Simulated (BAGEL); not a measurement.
**triplet B2PH3SO: levels of theory compared**

Wanted: a comparison of 3 runs (ROHF/6-31G*, UHF/6-31G*, ROHF/def2-SVP) of triplet B2PH3SO. 

The calculation is run with BAGEL 1.2.2.

### 1 The system as given

The species is B2PH3SO (8 atoms), meant as a triplet with charge 0. As SMILES of the parent species, `B1OBSP1`. Geometry: relaxed at PBE0-D4/def2-TZVP. This is one conformer, not always the lowest. That shape belongs to the parent species and isn't relaxed for this state.

Bond lengths: B1–O2 1.361 Å, O2–B3 1.380 Å, B3–S4 1.796 Å, B1–P5 1.928 Å, S4–P5 2.136 Å, B1–H6 1.194 Å, B3–H7 1.190 Å, P5–H8 1.424 Å. Some angles: B1–O2–B3 119.1°, O2–B1–P5 115.1°, O2–B3–S4 118.4°, B3–S4–P5 94.8°, B1–P5–S4 91.8°, O2–B1–H6 120.3°, P5–B1–H6 124.6°, O2–B3–H7 120.4°, S4–B3–H7 121.2°, B1–P5–H8 92.2°.

### 2 The energy at ROHF/6-31G(d) (density fitting with qzvpp-jkfit, spherical functions) (run 1)

File calc.json:

```json
{ "bagel": [

{
  "title": "molecule",
  "basis": "6-31gs.json",
  "df_basis": "qzvpp-jkfit",
  "angstrom": true,
  "geometry": [
    { "atom": "B", "xyz": [      -0.543500,       0.925000,       0.366900 ] },
    { "atom": "O", "xyz": [       0.785500,       0.716800,       0.574000 ] },
    { "atom": "B", "xyz": [       1.403800,      -0.345600,      -0.052500 ] },
    { "atom": "S", "xyz": [       0.410500,      -1.417600,      -1.096800 ] },
    { "atom": "P", "xyz": [      -1.355800,      -0.225200,      -0.950400 ] },
    { "atom": "H", "xyz": [      -1.118600,       1.785400,       0.962000 ] },
    { "atom": "H", "xyz": [       2.569500,      -0.536500,       0.094500 ] },
    { "atom": "H", "xyz": [      -2.059300,      -0.959600,       0.046400 ] }
  ]
},

{ "title": "rohf", "nopen": 2 },

{ "title": "print", "file": "orbitals.molden", "orbitals": true }

]}
```

The basis set 6-31G* is read from a file made from the Basis Set Exchange's data (not shown).

Started as:

```bash
BAGEL_NUM_THREADS=1 BAGEL calc.json > calc.out
```

Output:

```text
* using 1 threads per process

  ===============================================================
  ===============================================================

  *** Geometry ***

  { "atom" : "B", "xyz" : [     -1.027066,      1.747997,      0.693341 ] },
  { "atom" : "O", "xyz" : [      1.484380,      1.354556,      1.084703 ] },
  { "atom" : "B", "xyz" : [      2.652798,     -0.653089,     -0.099211 ] },
  { "atom" : "S", "xyz" : [      0.775733,     -2.678876,     -2.072652 ] },
  { "atom" : "P", "xyz" : [     -2.562091,     -0.425566,     -1.795996 ] },
  { "atom" : "H", "xyz" : [     -2.113848,      3.373917,      1.817917 ] },
  { "atom" : "H", "xyz" : [      4.855651,     -1.013838,      0.178579 ] },
  { "atom" : "H", "xyz" : [     -3.891513,     -1.813381,      0.087683 ] },

  Number of auxiliary basis functions:      537

  Since a DF basis is specified, we compute 2- and 3-index integrals:
    o Being stored without compression. Storage requirement is 0.030 GB

  Number of basis functions:       84
  Number of electrons      :       52

    * METHOD: MOLECULE                             0.30

  *** Open-shell HF ***

  === Nuclear Repulsion ===
   247.7696451636

      * DIIS with orbital gradients will be used.

  === ROHF iteration (6-31gs.json) ===
      0       -863.90574781          0.03928017           0.20
      1       -864.01424089          0.03309234           0.19
      2       -864.07469182          0.02425548           0.20
      3       -864.14540637          0.00201794           0.20
      4       -864.14929164          0.00123207           0.20
      5       -864.15165817          0.00097164           0.20
      6       -864.15406000          0.00048507           0.20
      7       -864.15476539          0.00020999           0.20
      8       -864.15495244          0.00012052           0.20
      9       -864.15497449          0.00009392           0.20
[... 16 lines of this table left out ...]
     26       -864.15500849          0.00000003           0.20
     27       -864.15500849          0.00000001           0.20
     28       -864.15500849          0.00000001           0.20
     29       -864.15500849          0.00000001           0.20
    * SCF iteration converged.

    * S^2 (ROHF) is 2.0000

    * Permanent dipole moment:
           (    0.837067,     0.603804,     0.831977) a.u.

    * METHOD: ROHF                                 6.14

    * METHOD: PRINT                                0.01

  ===============================================================
```

Run time: 6.6 s. Hardware: 1 thread of Arm Neoverse V2, shared host; peak memory 0.13 GiB.

### 3 The energy at UHF/6-31G(d) (density fitting with qzvpp-jkfit, spherical functions) (run 2)

File input.json:

```json
{ "bagel": [

{
  "title": "molecule",
  "basis": "6-31gs.json",
  "df_basis": "qzvpp-jkfit",
  "angstrom": "true",
  "geometry": [
    { "atom": "B", "xyz": [      -0.543500,       0.925000,       0.366900 ] },
    { "atom": "O", "xyz": [       0.785500,       0.716800,       0.574000 ] },
    { "atom": "B", "xyz": [       1.403800,      -0.345600,      -0.052500 ] },
    { "atom": "S", "xyz": [       0.410500,      -1.417600,      -1.096800 ] },
    { "atom": "P", "xyz": [      -1.355800,      -0.225200,      -0.950400 ] },
    { "atom": "H", "xyz": [      -1.118600,       1.785400,       0.962000 ] },
    { "atom": "H", "xyz": [       2.569500,      -0.536500,       0.094500 ] },
    { "atom": "H", "xyz": [      -2.059300,      -0.959600,       0.046400 ] }
  ]
},

{ "title": "uhf", "nopen": 2 },

{ "title": "print", "file": "orbitals.molden", "orbitals": "true" }

]}
```

The basis set 6-31G* is read from a file made from the Basis Set Exchange's data (not shown).

Started as:

```bash
BAGEL_NUM_THREADS=1 BAGEL input.json > input.out
```

Output:

```text
* using 1 threads per process

  ===============================================================
  ===============================================================

  *** Geometry ***

  { "atom" : "B", "xyz" : [     -1.027066,      1.747997,      0.693341 ] },
  { "atom" : "O", "xyz" : [      1.484380,      1.354556,      1.084703 ] },
  { "atom" : "B", "xyz" : [      2.652798,     -0.653089,     -0.099211 ] },
  { "atom" : "S", "xyz" : [      0.775733,     -2.678876,     -2.072652 ] },
  { "atom" : "P", "xyz" : [     -2.562091,     -0.425566,     -1.795996 ] },
  { "atom" : "H", "xyz" : [     -2.113848,      3.373917,      1.817917 ] },
  { "atom" : "H", "xyz" : [      4.855651,     -1.013838,      0.178579 ] },
  { "atom" : "H", "xyz" : [     -3.891513,     -1.813381,      0.087683 ] },

  Number of auxiliary basis functions:      537

  Since a DF basis is specified, we compute 2- and 3-index integrals:
    o Being stored without compression. Storage requirement is 0.030 GB

  Number of basis functions:       84
  Number of electrons      :       52

    * METHOD: MOLECULE                             0.30

  *** Open-shell HF ***

  === Nuclear Repulsion ===
   247.7696451636

      * DIIS with orbital gradients will be used.

  === UHF iteration (6-31gs.json) ===
      0       -863.90574781          0.03928017           0.19
      1       -864.01964441          0.03315183           0.19
      2       -864.08163520          0.02432505           0.20
      3       -864.15228782          0.00193621           0.20
      4       -864.15585272          0.00107266           0.19
      5       -864.15760454          0.00083295           0.19
      6       -864.15954478          0.00050205           0.20
      7       -864.16050905          0.00025562           0.20
      8       -864.16069103          0.00018134           0.20
      9       -864.16081205          0.00014124           0.20
[... 21 lines of this table left out ...]
     31       -864.16097080          0.00000003           0.20
     32       -864.16097080          0.00000002           0.19
     33       -864.16097080          0.00000001           0.19
     34       -864.16097080          0.00000001           0.19
    * SCF iteration converged.

    * S^2 (UHF) is 2.0224

    * Permanent dipole moment:
           (    0.857580,     0.648371,     0.841915) a.u.

    * METHOD: UHF                                  7.09

    * METHOD: PRINT                                0.01

  ===============================================================
```

Run time: 7.8 s. Hardware: 1 thread of Arm Neoverse V2, shared host; peak memory 0.13 GiB.

### 4 A single-point energy at ROHF/def2-SVP (density fitting with qzvpp-jkfit) (run 3)

File job.json:

```json
{ "bagel": [

{
  "title": "molecule",
  "basis": "svp",
  "df_basis": "qzvpp-jkfit",
  "angstrom": true,
  "geometry": [
    { "atom": "B", "xyz": [   -0.543500,    0.925000,    0.366900 ] },
    { "atom": "O", "xyz": [    0.785500,    0.716800,    0.574000 ] },
    { "atom": "B", "xyz": [    1.403800,   -0.345600,   -0.052500 ] },
    { "atom": "S", "xyz": [    0.410500,   -1.417600,   -1.096800 ] },
    { "atom": "P", "xyz": [   -1.355800,   -0.225200,   -0.950400 ] },
    { "atom": "H", "xyz": [   -1.118600,    1.785400,    0.962000 ] },
    { "atom": "H", "xyz": [    2.569500,   -0.536500,    0.094500 ] },
    { "atom": "H", "xyz": [   -2.059300,   -0.959600,    0.046400 ] }
  ]
},
{
  "title": "rohf",
  "nopen": 2
},
{
  "title": "print",
  "file": "orbitals.molden",
  "orbitals": true
}

]}
```

Started as:

```bash
BAGEL_NUM_THREADS=1 BAGEL job.json > job.out
```

Output:

```text
* using 1 threads per process

  ===============================================================
  ===============================================================

  *** Geometry ***

  { "atom" : "B", "xyz" : [     -1.027066,      1.747997,      0.693341 ] },
  { "atom" : "O", "xyz" : [      1.484380,      1.354556,      1.084703 ] },
  { "atom" : "B", "xyz" : [      2.652798,     -0.653089,     -0.099211 ] },
  { "atom" : "S", "xyz" : [      0.775733,     -2.678876,     -2.072652 ] },
  { "atom" : "P", "xyz" : [     -2.562091,     -0.425566,     -1.795996 ] },
  { "atom" : "H", "xyz" : [     -2.113848,      3.373917,      1.817917 ] },
  { "atom" : "H", "xyz" : [      4.855651,     -1.013838,      0.178579 ] },
  { "atom" : "H", "xyz" : [     -3.891513,     -1.813381,      0.087683 ] },

  Number of auxiliary basis functions:      537

  Since a DF basis is specified, we compute 2- and 3-index integrals:
    o Being stored without compression. Storage requirement is 0.037 GB

  Number of basis functions:       93
  Number of electrons      :       52

    * METHOD: MOLECULE                             0.28

  *** Open-shell HF ***

  === Nuclear Repulsion ===
   247.7696451636

      * DIIS with orbital gradients will be used.

  === ROHF iteration (svp) ===
      0       -863.57740475          0.03755791           0.22
      1       -863.70846455          0.03208018           0.22
      2       -863.78230121          0.02319261           0.22
      3       -863.86459603          0.00192615           0.22
      4       -863.86764278          0.00107623           0.22
      5       -863.86920147          0.00073079           0.22
      6       -863.87043508          0.00038941           0.22
      7       -863.87092462          0.00017296           0.22
      8       -863.87109358          0.00010524           0.22
      9       -863.87112281          0.00008247           0.22
[... 13 lines of this table left out ...]
     23       -863.87116180          0.00000003           0.22
     24       -863.87116180          0.00000002           0.22
     25       -863.87116180          0.00000001           0.22
     26       -863.87116181          0.00000001           0.22
    * SCF iteration converged.

    * S^2 (ROHF) is 2.0000

    * Permanent dipole moment:
           (    0.834244,     0.766567,     0.940152) a.u.

    * METHOD: ROHF                                 6.19

    * METHOD: PRINT                                0.01

  ===============================================================
```

It took 6.9 s on 1 thread of Arm Neoverse V2, shared host; peak memory 0.15 GiB.

### 5 Overview of the runs

```csv
run,level,energy (Eh),dipole moment (D),⟨S²⟩,wall time
1,"ROHF/6-31G* (density fitting with qzvpp-jkfit, spherical functions)",-864.155008,3.37,2.000,6.6 s
2,"UHF/6-31G* (density fitting with qzvpp-jkfit, spherical functions)",-864.160971,3.47,2.022,7.8 s
3,ROHF/def2-SVP (density fitting with qzvpp-jkfit),-863.871162,3.74,2.000,6.9 s
```

### 6 What came out

```
            quantity          value
 run 3: total energy  -863.87116 Eh
run 3: dipole moment         3.74 D
         run 3: ⟨S²⟩          2.000
```

In words: The dipole moment (its size) runs from 3.37 D (ROHF/6-31G*) to 3.74 D (ROHF/def2-SVP). All runs together took 21 s, the longest 7.8 s.
